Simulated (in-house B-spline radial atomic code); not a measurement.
**Bh³⁹⁺: ionisation energy by several methods**

How far do functionals differ on the ionisation energy of Bh³⁹⁺? Each run solves Bh³⁹⁺ and then the next ion ([Kr] 4d10 4f14 5s2 5p5).

Method: non-relativistic, several functionals, spin-polarised, exact exchange averaged over the configuration; spherical all-electron atom at the radial basis limit. Code: in-house B-spline radial atomic code version 1.

### 1 The atom as given

| Quantity | Value |
| --- | --- |
| element | bohrium (Z = 107) |
| charge | +39 |
| electrons | 68 |
| configuration | [Xe] 4f14 |
| nucleus | point |

The outer shells:

[Xe] 4f14
```
[Xe] core
4f [↑↓][↑↓][↑↓][↑↓][↑↓][↑↓][↑↓]
```

Where spins are not typed, each open shell is filled with up spins first.

The configuration is taken from the isoelectronic series, and need not be the lowest at this charge.

### 2 PBE0, a global hybrid

The run's settings:

```ini
Z = 107
electrons = 68.0
configuration = [Xe] 4f14
hamiltonian = nr
method = pbe0
spin_polarised = True
exact_exchange = averaged over the configuration
```

Launch:

```bash
> python run_scf.py task.json out
```

task.json lists these runs, among others, and the program works through them in turn.

Results of the run (chosen fields of its result record, rounded):

```text
status: converged
scf [iteration, energy, orbital gradient]:
  - [1, -35655.2095127, 8.97]
  - [2, -35945.4439881, 3.6]
  - [3, -35989.4773812, 1.13]
  - [4, -35994.5292233, 0.365]
  - [5, -35995.0020713, 0.142]
  - [6, -35995.090249, 0.00309]
  - [7, -35995.0902827, 9.6e-05]
  - [8, -35995.0902827, 4.13e-06]
  - [9, -35995.0902827, 1.59e-08]
energy [hartree]: {"total": -35995.0902827, "kinetic": 35990.7539419, "nuclear": -81899.2814108, "coulomb": 10415.0859254, "exact_exchange": -124.615229951, "xc": -377.033509258}
orbitals [hartree, bohr; up spins, the down spins are equal]:
  - ["name", "occ", "eps", "<r>", "<r^2>", "<1/r>", "r_max", "density_at_nucleus", "spin_orbit_zeta"]
  - ["1s up", 1.0, -5108.4133, 0.014118, 0.00026618, 106.43, 0.0093794, 385920.0, "-"]
  - ["2s up", 1.0, -955.78992, 0.05874, 0.004039, 25.413, 0.050525, 43950.0, "-"]
  - ["2p up", 3.0, -930.60241, 0.049456, 0.0029547, 25.458, 0.039039, "-", 125.83]
  - ["3s up", 1.0, -289.08631, 0.14427, 0.023685, 10.169, 0.13511, 10516.0, "-"]
  - ["3p up", 3.0, -276.41765, 0.13631, 0.021446, 10.14, 0.1262, "-", 29.507]
  - ["3d up", 5.0, -252.87751, 0.11739, 0.015994, 10.102, 0.097733, "-", 5.0608]
  - ["4s up", 1.0, -112.38094, 0.29654, 0.0987, 4.8074, 0.28722, 3086.8, "-"]
  - ["4p up", 3.0, -106.18534, 0.29336, 0.097246, 4.7432, 0.28261, "-", 8.4344]
  - ["4d up", 5.0, -94.610634, 0.28417, 0.092328, 4.6203, 0.26817, "-", 1.3567]
  - ["5s up", 1.0, -56.923651, 0.54145, 0.3259, 2.5734, 0.54273, 1081.6, "-"]
  - ["5p up", 3.0, -53.977589, 0.54752, 0.33436, 2.5185, 0.54777, "-", 2.9097]
  - ["4f up", 7.0, -78.512795, 0.26143, 0.07823, 4.4456, 0.21984, "-", 0.32099]
sum_r [bohr^k]: {"-1": 765.4138, "1": 15.94585, "2": 5.819673}
density_at_nucleus [bohr^-3]: 889100.1
spin_density_at_nucleus [bohr^-3]: 0.0
mass_velocity [hartree]: -11421.56
darwin [hartree]: 7957.652
radius_at_0.001 [bohr]: 1.261
radius_enclosing_fraction [bohr]: {"0.5": 0.2017, "0.9": 0.4806, "0.99": 0.7757}
slater [hartree]:
  F0(5s up,5s up): 1.6529
  F0(5s up,5s down): 1.6529
  F0(5s up,5p up): 1.6436
  G1(5s up,5p up): 1.1362
  F0(5s up,5p down): 1.6436
  F0(5s down,5s down): 1.6529
  F0(5s down,5p up): 1.6436
  F0(5s down,5p down): 1.6436
  G1(5s down,5p down): 1.1362
  F0(5p up,5p up): 1.6346
  F2(5p up,5p up): 0.87964
  F0(5p up,5p down): 1.6346
  F2(5p up,5p down): 0.87964
  F0(5p down,5p down): 1.6346
  F2(5p down,5p down): 0.87964
ionisation_energy [hartree]: 54.5289616
```

Wall time 0.85 s (1 thread, shared host).

The run also solves the next ion with the same method; the record keeps the difference, ionisation_energy. radius_at_0.001 is where the density falls to 0.001 electrons per bohr³.

Radial density 4πr²n(r) and radial functions P(r) = rR(r):

| r (bohr) | 4πr²n | 5s down | 5p down |
| --- | --- | --- | --- |
| 0.00110 | 10.68 | 0.1138 | 0.0043 |
| 0.00162 | 20.73 | 0.1581 | 0.0090 |
| 0.00240 | 38.52 | 0.2142 | 0.0190 |
| 0.00356 | 66.21 | 0.2767 | 0.0392 |
| 0.00528 | 101.3 | 0.3302 | 0.0785 |
| 0.00782 | 131.4 | 0.3416 | 0.1496 |
| 0.0116 | 139.5 | 0.2582 | 0.2654 |
| 0.0172 | 131.3 | 0.0293 | 0.4187 |
| 0.0254 | 151.2 | -0.3134 | 0.5397 |
| 0.0376 | 198.4 | -0.5515 | 0.4612 |
| 0.0558 | 189.4 | -0.2886 | -0.0032 |
| 0.0826 | 185.0 | 0.4789 | -0.6403 |
| 0.122 | 197.5 | 0.6950 | -0.5695 |
| 0.181 | 140.8 | -0.4666 | 0.5851 |
| 0.269 | 150.2 | -0.9601 | 0.9063 |
| 0.398 | 57.91 | 0.8309 | -0.8192 |
| 0.589 | 24.80 | 1.6589 | -1.6473 |
| 0.873 | 2.704 | 0.5494 | -0.5894 |
| 1.29 | 0.01321 | 0.0348 | -0.0424 |
| 1.92 | 6.835e-07 | 0.0002 | -0.0003 |

On the record's full grid the radial density has clear maxima near r = 0.012, 0.046, 0.10, 0.22 bohr.

X-ray form factor of the spherical density:

| sinθ/λ (1/Å) | f (electrons) |
| --- | --- |
| 0 | 68.000 |
| 0.1 | 67.574 |
| 0.2 | 66.325 |
| 0.3 | 64.339 |
| 0.4 | 61.746 |
| 0.6 | 55.374 |
| 0.8 | 48.461 |
| 1 | 41.932 |
| 1.4 | 31.395 |
| 1.8 | 23.896 |
| 2.5 | 15.961 |
| 4 | 9.817 |
| 6 | 5.332 |

### 3 B3LYP, a global hybrid

The settings differ from step 2 so:

```diff
@@ -4,3 +4,3 @@
 hamiltonian = nr
-method = pbe0
+method = b3lyp
 spin_polarised = True
```

Result record:

```text
status: converged
iterations: 9
energy [hartree]: {"total": -35995.6435354, "kinetic": 35991.1001292, "nuclear": -81899.5489053, "coulomb": 10415.000064, "exact_exchange": -99.6897199377, "xc": -402.505103222}
orbitals [hartree, bohr; up spins, the down spins are equal]:
  - ["name", "occ", "eps", "<r>"]
  - ["1s up", 1.0, -5106.9794, 0.014118]
  - ["2s up", 1.0, -955.16372, 0.058742]
  - ["2p up", 3.0, -930.07326, 0.049453]
  - ["3s up", 1.0, -288.75052, 0.14428]
  - ["3p up", 3.0, -276.12075, 0.13631]
  - ["3d up", 5.0, -252.62593, 0.11738]
  - ["4s up", 1.0, -112.17963, 0.29666]
  - ["4p up", 3.0, -106.00688, 0.29346]
  - ["4d up", 5.0, -94.468384, 0.28422]
  - ["5s up", 1.0, -56.861272, 0.54142]
  - ["5p up", 3.0, -53.940247, 0.54745]
  - ["4f up", 7.0, -78.409908, 0.26144]
sum_r [bohr^k]: {"-1": 765.4163, "1": 15.94664, "2": 5.820673}
ionisation_energy [hartree]: 54.5320799
```

It took 0.6 s on 1 thread, shared host.

### 4 r2SCAN0, a global hybrid

The settings differ from step 3 so:

```diff
@@ -4,3 +4,3 @@
 hamiltonian = nr
-method = b3lyp
+method = r2scan0
 spin_polarised = True
```

Result record:

```text
status: converged
iterations: 7
energy [hartree]: {"total": -35995.5643174, "kinetic": 35991.2142458, "nuclear": -81899.1159726, "coulomb": 10414.4735555, "exact_exchange": -124.620309508, "xc": -377.515836629}
orbitals [hartree, bohr; up spins, the down spins are equal]:
  - ["name", "occ", "eps", "<r>"]
  - ["1s up", 1.0, -5111.6493, 0.014119]
  - ["2s up", 1.0, -957.39049, 0.05874]
  - ["2p up", 3.0, -931.94978, 0.049463]
  - ["3s up", 1.0, -289.87504, 0.14423]
  - ["3p up", 3.0, -277.1026, 0.1363]
  - ["3d up", 5.0, -253.37872, 0.11743]
  - ["4s up", 1.0, -112.81914, 0.29622]
  - ["4p up", 3.0, -106.54925, 0.29314]
  - ["4d up", 5.0, -94.847761, 0.28413]
  - ["5s up", 1.0, -57.021717, 0.54182]
  - ["5p up", 3.0, -54.028037, 0.54785]
  - ["4f up", 7.0, -78.622238, 0.2615]
sum_r [bohr^k]: {"-1": 765.4123, "1": 15.94732, "2": 5.820982}
ionisation_energy [hartree]: 54.5674557
```

Wall time 0.69 s (1 thread, shared host).

Meta-GGA runs start from a PBE run whose iterations are not counted.

### 5 Results

| method | rung | total energy (hartree) | ΔSCF (eV) | −ε highest (eV) |
| --- | --- | --- | --- | --- |
| PBE0 | global hybrid | -35995.0903 | 1483.81 | 1468.81 (5p up) |
| B3LYP | global hybrid | -35995.6435 | 1483.89 | 1467.79 (5p up) |
| r2SCAN0 | global hybrid | -35995.5643 | 1484.86 | 1470.18 (5p up) |

For the ionisation energy the methods span 1.05 eV, from PBE0 (1483.81 eV) to r2SCAN0 (1484.86 eV), which is 0.071 % of the mean. No tabulated value is at hand. Relativistic terms that a run leaves out are large in so heavy an atom.

What each method cost (CPU seconds, one thread, shared host; runs marked * also made radial tables):

| method | CPU time |
| --- | --- |
| B3LYP* | 0.6 s |
| r2SCAN0 | 0.69 s |
| PBE0* | 0.83 s |
